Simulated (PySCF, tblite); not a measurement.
# C₃H₅GaS₃: geometry, infrared bands and NMR shifts

What infrared bands and NMR shifts should C₃H₅GaS₃ (`C[S][Ga]1[S]C=C[S]1`) show?

Programs: tblite 0.8.0 and PySCF 2.14.0, with density-fitted response routines of our own. Each step states its level of theory. These are calculated values for one molecule in the gas phase, unless marked as measured. Atoms are numbered from 0 throughout.

**1. Starting geometry**

12 atoms, charge 0, multiplicity 1; geometry from: force field or distance geometry start.

Bonds of the start (Å): C0–S1 1.81, S1–Ga2 2.47, Ga2–S3 2.41, S3–C4 1.76, C4–C5 1.28, C5–S6 1.75, S6–Ga2 2.28, C0–H7 1.12, C0–H8 1.11, C0–H9 1.10, C4–H10 1.14, C5–H11 1.16.

**2. Geometry optimisation with GFN2-xTB**

What the job is given:

```
{"job": {"kind": "relax", "xc": "GFN2-xTB", "basis": "xTB"}, "charge": 0, "multiplicity": 1}
C      3.186400     0.175000     0.491900
S      1.754200    -0.186300     1.546600
Ga     0.234600     0.120100    -0.370000
S     -1.449600     1.243500     0.938600
C     -2.765500     0.728400    -0.117700
C     -2.692600    -0.343900    -0.809800
S     -1.343500    -1.461500    -0.818100
H      3.065100     1.153300    -0.040800
H      3.202600    -0.630900    -0.275200
H      4.094800     0.183500     1.107300
H     -3.689300     1.394500    -0.189000
H     -3.596000    -0.611500    -1.489800
```

Started as:

```sh
OMP_NUM_THREADS=1 python probes_run.py task.json out
```

One launch serves the whole session: the jobs run in the order shown.

What it wrote:

```text
step      E/eV     max force
  0    -541.97573    5.025
  1    -542.23771    2.754
  2    -542.38078    1.378
  3    -542.51866    1.585
  4    -542.58855    1.141
  5    -542.69920    1.105
  6    -542.75527    1.039
  7    -542.88656    0.776
  8    -542.91897    0.525
  9    -542.95872    0.589
 10    -542.98299    0.638
 11    -543.02071    0.592
 12    -543.04435    0.504
 13    -543.06160    0.388
 14    -543.07323    0.235
 15    -543.08062    0.207
 16    -543.08525    0.243
 17    -543.09030    0.284
 18    -543.09585    0.231
 19    -543.10025    0.176
 20    -543.10266    0.113
 21    -543.10418    0.101
 22    -543.10566    0.119
 23    -543.10704    0.119
 24    -543.10804    0.091
 25    -543.10883    0.080
 26    -543.10985    0.111
 27    -543.11168    0.180
 28    -543.11471    0.234
 29    -543.11870    0.212
 30    -543.12236    0.161
 31    -543.12497    0.168
 32    -543.12702    0.135
 33    -543.12880    0.120
 34    -543.13020    0.101
 35    -543.13119    0.089
 36    -543.13187    0.080
 37    -543.13239    0.067
 38    -543.13288    0.080
 39    -543.13353    0.080
 40    -543.13453    0.122
 41    -543.13595    0.138
 42    -543.13765    0.120
 43    -543.13963    0.147
 44    -543.14223    0.162
 45    -543.14570    0.182
 46    -543.14953    0.210
 47    -543.15251    0.153
 48    -543.15421    0.118
 49    -543.15542    0.150
 50    -543.15682    0.190
 51    -543.15893    0.127
 52    -543.16162    0.085
 53    -543.16216    0.078
 54    -543.16267    0.066
 55    -543.16408    0.085
 56    -543.16497    0.092
 57    -543.16629    0.083
 58    -543.16725    0.087
 59    -543.16832    0.099
 60    -543.16959    0.099
 61    -543.17128    0.112
 62    -543.17297    0.101
 63    -543.17449    0.105
 64    -543.17596    0.130
 65    -543.17758    0.111
 66    -543.17958    0.093
 67    -543.18276    0.108
 68    -543.18480    0.119
 69    -543.18670    0.101
 70    -543.18777    0.093
 71    -543.18871    0.060
 72    -543.18937    0.046
 73    -543.18988    0.054
 74    -543.19022    0.056
 75    -543.19062    0.050
 76    -543.19113    0.059
 77    -543.19199    0.077
 78    -543.19351    0.096
 79    -543.19653    0.129
 80    -543.20182    0.241
 81    -543.20596    0.623
 82    -543.21492    0.339
 83    -543.19882    0.700
 84    -543.23263    0.173
 85    -543.23615    0.321
 86    -543.24413    0.148
 87    -543.25019    0.135
 88    -543.25306    0.179
 89    -543.25645    0.128
 90    -543.26164    0.141
 91    -543.26047    0.262
 92    -543.26357    0.138
 93    -543.26408    0.075
 94    -543.26444    0.048
 95    -543.26466    0.045
 96    -543.26488    0.037
 97    -543.26499    0.022
 98    -543.26504    0.021
 99    -543.26509    0.022
100    -543.26512    0.010
101    -543.26513    0.011
102    -543.26514    0.010
103    -543.26514    0.010
```

The steps of the relaxation: (not every step is listed)

```
step  energy from step 0 (eV)  largest force (eV/Å)
   0                   0.0000                5.0250
   1                  -0.2620                2.7543
   2                  -0.4050                1.3776
   3                  -0.5429                1.5855
   4                  -0.6128                1.1415
   5                  -0.7235                1.1045
   6                  -0.7795                1.0393
   7                  -0.9108                0.7756
   8                  -0.9432                0.5250
  17                  -1.1146                0.2839
  26                  -1.1341                0.1109
  35                  -1.1555                0.0890
  44                  -1.1665                0.1620
  53                  -1.1864                0.0784
  62                  -1.1972                0.1005
  71                  -1.2130                0.0604
  80                  -1.2261                0.2406
  89                  -1.2807                0.1285
  98                  -1.2893                0.0205
  99                  -1.2894                0.0223
 100                  -1.2894                0.0100
 101                  -1.2894                0.0114
 102                  -1.2894                0.0102
 103                  -1.2894                0.0099
```

Distances of close pairs at the start and the end, largest changes first:

```
  bond  before (Å)  after (Å)  change (Å)
S1–Ga2       2.465      2.250      -0.215
Ga2–S3       2.411      2.263      -0.148
C5–H11       1.162      1.078      -0.084
C4–H10       1.141      1.078      -0.063
 C4–C5       1.278      1.332      +0.053
 C0–H7       1.121      1.086      -0.034
 C0–S1       1.815      1.841      +0.026
 C0–H8       1.113      1.089      -0.024
```

The next job starts from the end point, and lists it.

**3. Harmonic vibrations with GFN2-xTB**

What the job is given:

```
{"job": {"kind": "ir", "xc": "GFN2-xTB", "basis": "xTB"}, "charge": 0, "multiplicity": 1}
C      2.975032    -0.090315     0.285352
S      2.019374     0.695498     1.648451
Ga    -0.036935     0.549925     0.746499
S     -2.088769     1.275395     1.366976
C     -2.842146     0.546066    -0.051675
C     -2.252822    -0.140431    -1.028893
S     -0.542380    -0.522319    -1.191133
H      3.225402     0.660873    -0.458593
H      2.407909    -0.902961    -0.166733
H      3.880341    -0.479241     0.739981
H     -3.907947     0.708176    -0.071363
H     -2.835860    -0.536632    -1.844895
```

What it wrote:

```text
mode    cm-1     km/mol
  1      38.6      0.43
  2      45.4      1.75
  3      63.2      3.17
  4      66.7      0.15
  5      95.0     20.86
  6     154.2      6.18
  7     195.1      7.67
  8     317.6      7.47
  9     330.7     21.65
 10     370.9      0.00
 11     392.7     65.35
 12     558.4      7.44
 13     670.2      0.10
 14     677.5     17.73
 15     690.9      4.06
 16     778.2     40.69
 17     822.5      0.00
 18     937.5      2.42
 19     942.4      5.11
 20    1153.6      1.37
 21    1225.8     30.62
 22    1313.6      0.23
 23    1426.6     12.56
 24    1443.2      8.95
 25    1575.4     26.94
 26    2984.9      2.60
 27    3025.9      1.44
 28    3053.3      0.58
 29    3080.6      0.80
 30    3090.8      6.31
```

The strongest bands and the atoms that carry them (share of the mass-weighted mode):

```
cm⁻¹  km/mol                                 atoms
  95    20.9            Ga2 38 %, S6 23 %, S3 19 %
 331    21.6            Ga2 37 %, S6 31 %, S3 24 %
 393    65.3   Ga2 38 %, S1 27 %, S3 20 %, S6 14 %
 678    17.7                    H11 41 %, H10 40 %
 778    40.7                      C5 34 %, C4 30 %
1226    30.6  H11 40 %, H10 39 %, C5 11 %, C4 11 %
1427    12.6             H8 50 %, H7 30 %, H9 14 %
1575    26.9                      C5 49 %, C4 49 %
```

**4. NMR shieldings: PBE0/pcSseg-1**

The job, as its differences from that of step 3:

```diff
@@ -1,2 +1,2 @@
-{"job": {"kind": "ir", "xc": "GFN2-xTB", "basis": "xTB"}, "charge": 0, "multiplicity": 1}
+{"job": {"kind": "nmr", "xc": "PBE0", "basis": "pcSseg-1"}, "charge": 0, "multiplicity": 1}
 C      2.975032    -0.090315     0.285352
```

Method: GIAO PBE0/pcSseg-1 NMR shielding, non-relativistic, gas phase.

What it wrote:

```text
coarse grid: 54264 points
cycle   1  E = -3235.6576415592  dE =  2.654e-01  |g| = 1.043e+00  |ddm| = 3.657e+00
cycle   2  E = -3235.5197021605  dE =  1.379e-01  |g| = 1.371e+00  |ddm| = 1.641e+00
cycle   3  E = -3235.7648376167  dE = -2.451e-01  |g| = 1.338e-01  |ddm| = 1.207e+00
cycle   4  E = -3235.7693280609  dE = -4.490e-03  |g| = 4.557e-02  |ddm| = 2.463e-01
cycle   5  E = -3235.7700126916  dE = -6.846e-04  |g| = 9.888e-03  |ddm| = 7.253e-02
cycle   6  E = -3235.7700344967  dE = -2.181e-05  |g| = 3.966e-03  |ddm| = 1.353e-02
cycle   7  E = -3235.7700386792  dE = -4.183e-06  |g| = 1.072e-03  |ddm| = 5.227e-03
final grid: 109016 points
cycle   8  E = -3235.7700340822  dE =  6.967e-07  |g| = 1.924e-03  |ddm| = 3.096e-03
cycle   9  E = -3235.7700311275  dE =  2.955e-06  |g| = 3.759e-03  |ddm| = 5.603e-03
cycle  10  E = -3235.7700351222  dE = -3.995e-06  |g| = 1.380e-04  |ddm| = 3.731e-03
cycle  11  E = -3235.7700351273  dE = -5.076e-09  |g| = 4.431e-05  |ddm| = 2.056e-04
cycle  12  E = -3235.7700351277  dE = -3.702e-10  |g| = 4.681e-06  |ddm| = 4.051e-05
converged SCF energy = -3235.7700351277

GIAO shielding tensors (ppm)
atom      isotropic    diamagn.    paramagn.     s11        s22        s33       span
  0 C      170.211     250.877     -80.666    156.480    164.254    189.900     33.420
  1 S      560.937    1057.274    -496.337    414.734    565.258    702.819    288.085
  2 Ga    1210.697    2639.117   -1428.420   1063.866   1156.929   1411.295    347.429
  3 S      454.961    1057.751    -602.790    255.441    468.843    640.600    385.160
  4 C       57.458     257.585    -200.127    -38.464     73.506    137.332    175.796
  5 C       59.053     258.630    -199.577    -38.253     71.427    143.984    182.237
  6 S      453.478    1058.965    -605.487    225.103    482.062    653.270    428.168
  7 H       28.978      29.787      -0.809     23.739     26.258     36.937     13.198
  8 H       29.213      31.562      -2.349     21.857     30.629     35.153     13.296
  9 H       29.334      27.930       1.404     23.145     26.398     38.460     15.314
 10 H       24.927      27.925      -2.998     19.594     26.336     28.850      9.256
 11 H       24.893      29.120      -4.226     19.560     26.260     28.861      9.301
```

Run time: 34 s. Hardware: 1 thread of Arm Neoverse V1, shared host; peak memory 0.81 GiB.

The references, computed at this level on geometries of the same kind, shield at (ppm): ¹H TMS 31.72, ¹³C TMS 186.9, ³³S CS2 504. Their shielding less the atom's gives the shift. The references are single molecules in the gas phase. Atoms listed in one row are averaged.

```
     atoms                                   environment  σ (ppm)  δ (ppm)
    C4, C5                                     alkene CH     58.3    128.7
        C0                     methyl carbon bonded to S    170.2     16.7
  H10, H11                      hydrogen on an alkene CH    24.91     6.81
H7, H8, H9       hydrogen on a methyl carbon bonded to S    29.18     2.54
    S3, S6  sulfur bonded to C, Ga, in a 5-membered ring      454       50
        S1                        sulfur bonded to C, Ga      561      -57
       Ga2        Ga bonded to 3 S, in a 5-membered ring     1211        –
```

Charges from the same density, by scheme (e):

```
 atoms  Mulliken    IAO  Hirshfeld  ESP fit
    C0     -0.39  -0.48      -0.11    -0.45
    S1     -0.30  -0.13      -0.11    -0.23
   Ga2      0.77   0.46       0.34     0.52
S3, S6     -0.22  -0.07      -0.10    -0.17
C4, C5     -0.22  -0.29      -0.09    -0.25
```

Mayer bond orders: C0–S1 0.97, S1–Ga2 0.99, Ga2–S3 0.94, S3–C4 1.07, C4–C5 1.78, C5–S6 1.08, S6–Ga2 0.91.

Ring of atoms Ga2, S3, C4, C5, S6: NICS(0) -9.1, NICS(1) -6.2, NICS(1)zz -8.0 ppm (means of both faces).

**5. What came out**

```
                                                               quantity                value
                              strongest single infrared mode (GFN2-xTB)  393 cm⁻¹, 65 km/mol
                                           zero-point energy (GFN2-xTB)        45.1 kcal/mol
¹³C shifts against TMS (PBE0/pcSseg-1, means over atoms taken as alike)      128.7, 16.7 ppm
 ¹H shifts against TMS (PBE0/pcSseg-1, means over atoms taken as alike)       6.81, 2.54 ppm
³³S shifts against CS2 (PBE0/pcSseg-1, means over atoms taken as alike)          50, -57 ppm
                                       shieldings of Ga (PBE0/pcSseg-1)       Ga2 1210.7 ppm
```

Relaxing lowered the energy by 1.289 eV in 103 steps; the close pair that moved most is S1–Ga2, from 2.465 to 2.250 Å. No mode is imaginary among the 30: a minimum at this level. The strongest single mode, at 393 cm⁻¹, is spread over several atoms, Ga2, S1, S3, S6 among them. Unscaled tight-binding wavenumbers are off by several per cent, some by more. Its intensities can rank the bands wrongly. C4, C5 (mean) (alkene CH) lies farthest downfield among carbon, at 128.7 ppm; as expected for a trigonal carbon in a double bond. The most deshielded hydrogen is H10, H11 (mean) (hydrogen on an alkene CH), at 6.81 ppm: attached to an sp2 carbon and in the plane of the double bond. At PBE0/pcSseg-1: The largest span, 407 ppm, is at S3, S6, where the paramagnetic term is -604 ppm. Spin-orbit coupling is left out, which matters for shieldings and couplings at and beside the heavy atoms.
